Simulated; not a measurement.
# ThSb3 (AuCu3 type): response to moved atoms and strain

How does ThSb3 (AuCu3 type) push back when it is distorted? Each run changes the relaxed cell in one way. This structure was made by substitution into a known type, so it needn't be the compound's stable form.

Computed with an electronic-structure code (DFT PBEsol, scalar-relativistic, plane waves, PAW, unless a step's input says otherwise).

**1. The structure to begin with**

It takes space group Pm-3m (No. 221, cubic). Conventional cell: a = 4.715 Å, b = 4.715 Å, c = 4.715 Å, α = 90.00°, β = 90.00°, γ = 90.00°. Around Th (site symmetry m-3m) lie 12 Sb at 3.33 Å. Around Sb (site symmetry 4/mmm) lie 4 Th at 3.33 Å and 8 Sb at 3.33 Å.

As a file:

```xyz
4
Lattice="4.7149 0.0000 0.0000 0.0000 4.7149 0.0000 0.0000 0.0000 4.7149" Properties=species:S:1:pos:R:3 pbc="T T T"
Th    0.0000    0.0000    0.0000
Sb    0.0000    2.3574    2.3574
Sb    2.3574    2.3574    0.0000
Sb    2.3574    0.0000    2.3574
```

This cell comes from an earlier session at PBEsol: 26.203 Å³/atom at 0.00 GPa, on a 8×8×8 mesh.

The changes: atom 1 (Th) moved 0.2 Å along z; strain e4 = +0.02, atoms carried along.

**2. Atom 1 (Th) moved 0.2 Å along z**

input.yaml reads:

```yaml
crystal:
  lattice:
    - [4.7148909326, 0.0, 0.0]
    - [0.0, 4.7148909326, 0.0]
    - [0.0, 0.0, 4.7148909326]
  atoms:
    - { symbol: Th, position: [0.0, 0.0, 0.0424187967] }
    - { symbol: Sb, position: [0.0, 0.5, 0.5] }
    - { symbol: Sb, position: [0.5, 0.5, 0.0] }
    - { symbol: Sb, position: [0.5, 0.0, 0.5] }
basis:
  ecutwfc: 420
  ecutrho_ratio: 4
kpoints:
  mp_grid: { grid: [8, 8, 8] }
hamiltonian:
  xc: pbesol
scf:
  occupations: { method: gaussian, width: 0.05 }
output:
  forces: true
  stress: true
  eigenvalues: true
```

Output (excerpt; [...] marks lines left out):

```text
Warning: RAYON_NUM_THREADS=4 ignored (pool sized by the plan → 4); use --threads N
[...]
Pseudopotentials: kind: paw
Pseudopotential: Th, paw, valence charge 12, recommended cutoff 420 eV (normal), Th.paw
Pseudopotential: Sb, paw, valence charge 15, recommended cutoff 420 eV (normal), Sb.paw
Functional definition: PBEsol
[...]
Crystal: 4 atoms, lattice volume = 104.813 Å³
Basis set: ecut = 420 eV, 2103 PW (Γ), exchange–correlation on 64×64×64 points (8 copies of the dense FFT grid, shifted against one another)
Bands: 35, of which v1, the nominal top of the filled ones, is band 29 counted from 1 (28 counted from 0)
Symmetry: 8 space group operations
Space group: P4mm (ITA 99), of the structure as read, at distance tolerance 4.7e-5 Å
k-points: 75 of 512 (time reversal used)
[...]
SCF iter   1: F=—  HF=-32282.401538 eV  |F-HF|=—  |Δ(HF+E_count)|=         —  Δρ=4.09e-3  dr2=1.16e-2  ethr=1.77e-3  ⟨swp⟩=6.0  Hψ=10414  notcnv=0
[...]
SCF iter   7: F=-32282.397891 eV  HF=-32282.397891 eV  |F-HF|=2.49e-9  |Δ(HF+E_count)|=   4.40e-8  Δρ=2.77e-6  dr2=1.02e-8  ethr=1.75e-10  ⟨swp⟩=9.6  Hψ=12212  notcnv=0
[...]
SCF converged after 7 iterations
Free energy (F): -32282.397891 eV
[...]
E sigma→0 (E₀):  -32282.395741 eV
Entropy (-TS):   -0.004299 eV (-1.075 meV/atom)
Fermi energy:    14.133047 eV
[...]
--- Forces (eV/Å), atoms counted from 1 ---
  atom   1  Th     0.00000000     0.00000000    -0.99805996
  atom   2  Sb     0.00000000     0.00000000     0.52679637
  atom   3  Sb    -0.00000000     0.00000000    -0.05550314
  atom   4  Sb    -0.00000000     0.00000000     0.52679637
[...]
--- Stress (GPa, compression-positive) ---
        0.638784       0.000000       0.000000
        0.000000       0.638784       0.000000
        0.000000       0.000000       0.887889
  P = ⅓ Tr σ = 0.7218 GPa (7.218 kbar)
--- Band table (eV; the first three rows and the last of 75) ---
[...]
```

Wall time 7.1 s (4 threads of an Arm CPU, shared host); peak memory 0.51 GiB.

Result: volume 26.203 Å³/atom, pressure 0.72 GPa, no gap.

Forces on the atoms, as numbers:

| atom | x (eV/Å) | y (eV/Å) | z (eV/Å) |
| --- | --- | --- | --- |
| Th1 | 0.000 | 0.000 | -0.998 |
| Sb2 | 0.000 | 0.000 | 0.527 |
| Sb3 | 0.000 | 0.000 | -0.056 |
| Sb4 | 0.000 | 0.000 | 0.527 |

**3. Strain e4 = +0.02, atoms carried along**

Edit input.yaml of step 2 so:

```diff
@@ -3,6 +3,6 @@
     - [4.7148909326, 0.0, 0.0]
-    - [0.0, 4.7148909326, 0.0]
-    - [0.0, 0.0, 4.7148909326]
+    - [0.0, 4.7148909326, 0.0471489093]
+    - [0.0, 0.0471489093, 4.7148909326]
   atoms:
-    - { symbol: Th, position: [0.0, 0.0, 0.0424187967] }
+    - { symbol: Th, position: [0.0, 0.0, 0.0] }
     - { symbol: Sb, position: [0.0, 0.5, 0.5] }
```

Output (excerpt; [...] marks lines left out):

```text
Warning: RAYON_NUM_THREADS=4 ignored (pool sized by the plan → 4); use --threads N
[...]
[... 4 set-up lines as earlier in the session ...]
[...]
Crystal: 4 atoms, lattice volume = 104.802 Å³
Basis set: ecut = 420 eV, 2051 PW (Γ), exchange–correlation on 64×64×64 points (8 copies of the dense FFT grid, shifted against one another)
Bands: 35, of which v1, the nominal top of the filled ones, is band 29 counted from 1 (28 counted from 0)
[... 1 set-up line as earlier in the session ...]
Space group: Cmmm (ITA 65), of the structure as read, at distance tolerance 4.7e-5 Å
k-points: 105 of 512
[...]
SCF iter   1: F=—  HF=-32282.495397 eV  |F-HF|=—  |Δ(HF+E_count)|=         —  Δρ=3.77e-3  dr2=9.99e-3  ethr=1.77e-3  ⟨swp⟩=6.0  Hψ=14415  notcnv=0
[...]
SCF iter   7: F=-32282.491291 eV  HF=-32282.491291 eV  |F-HF|=4.09e-9  |Δ(HF+E_count)|=   1.48e-7  Δρ=2.75e-6  dr2=1.35e-8  ethr=1.75e-10  ⟨swp⟩=9.6  Hψ=17094  notcnv=0
[...]
SCF converged after 7 iterations
Free energy (F): -32282.491291 eV
[...]
E sigma→0 (E₀):  -32282.489445 eV
Entropy (-TS):   -0.003692 eV (-0.923 meV/atom)
Fermi energy:    14.162285 eV
[...]
--- Forces (eV/Å), atoms counted from 1 ---
  atom   1  Th    -0.00000000     0.00000000     0.00000000
  atom   2  Sb     0.00000000     0.00000000     0.00000000
  atom   3  Sb     0.00000000     0.00000000     0.00000000
  atom   4  Sb     0.00000000     0.00000000     0.00000000
[...]
--- Stress (GPa, compression-positive) ---
        0.066703      -0.000000      -0.000000
       -0.000000       0.033890      -0.701379
       -0.000000      -0.701379       0.033890
  P = ⅓ Tr σ = 0.0448 GPa (0.448 kbar)
--- Band table (eV; the first three rows and the last of 105) ---
[...]
```

It took 6.1 s on 4 threads of an Arm CPU, shared host; peak memory 0.61 GiB.

Read off: volume 26.201 Å³/atom, pressure 0.04 GPa, a metal on this mesh.

**4. The distortions side by side**

| change | change of free energy (meV/atom) | largest force (eV/Å) | largest change of stress (GPa) |
| --- | --- | --- | --- |
| atom 1 (Th) moved 0.2 Å along z | 24.40 | 0.998 | 0.89 |
| strain e4 = +0.02, atoms carried along | 1.05 | 0.000 | 0.70 |

Moving atom 1 by 0.20 Å meets a restoring force of 0.998 eV/Å along the move, a force constant of about 5.0 eV/Å². The strain e4 = +0.02 changes that stress component by -0.70 GPa (compression positive), a ratio of 35 GPa; that is a secant over a finite strain with the atoms carried along, not the elastic constant. No change lowers the energy by more than 0.5 meV/atom; other distortions weren't tried. Spin–orbit coupling is left out, though the cell holds Th; in elements this heavy it can shift levels and gaps by tenths of an eV.
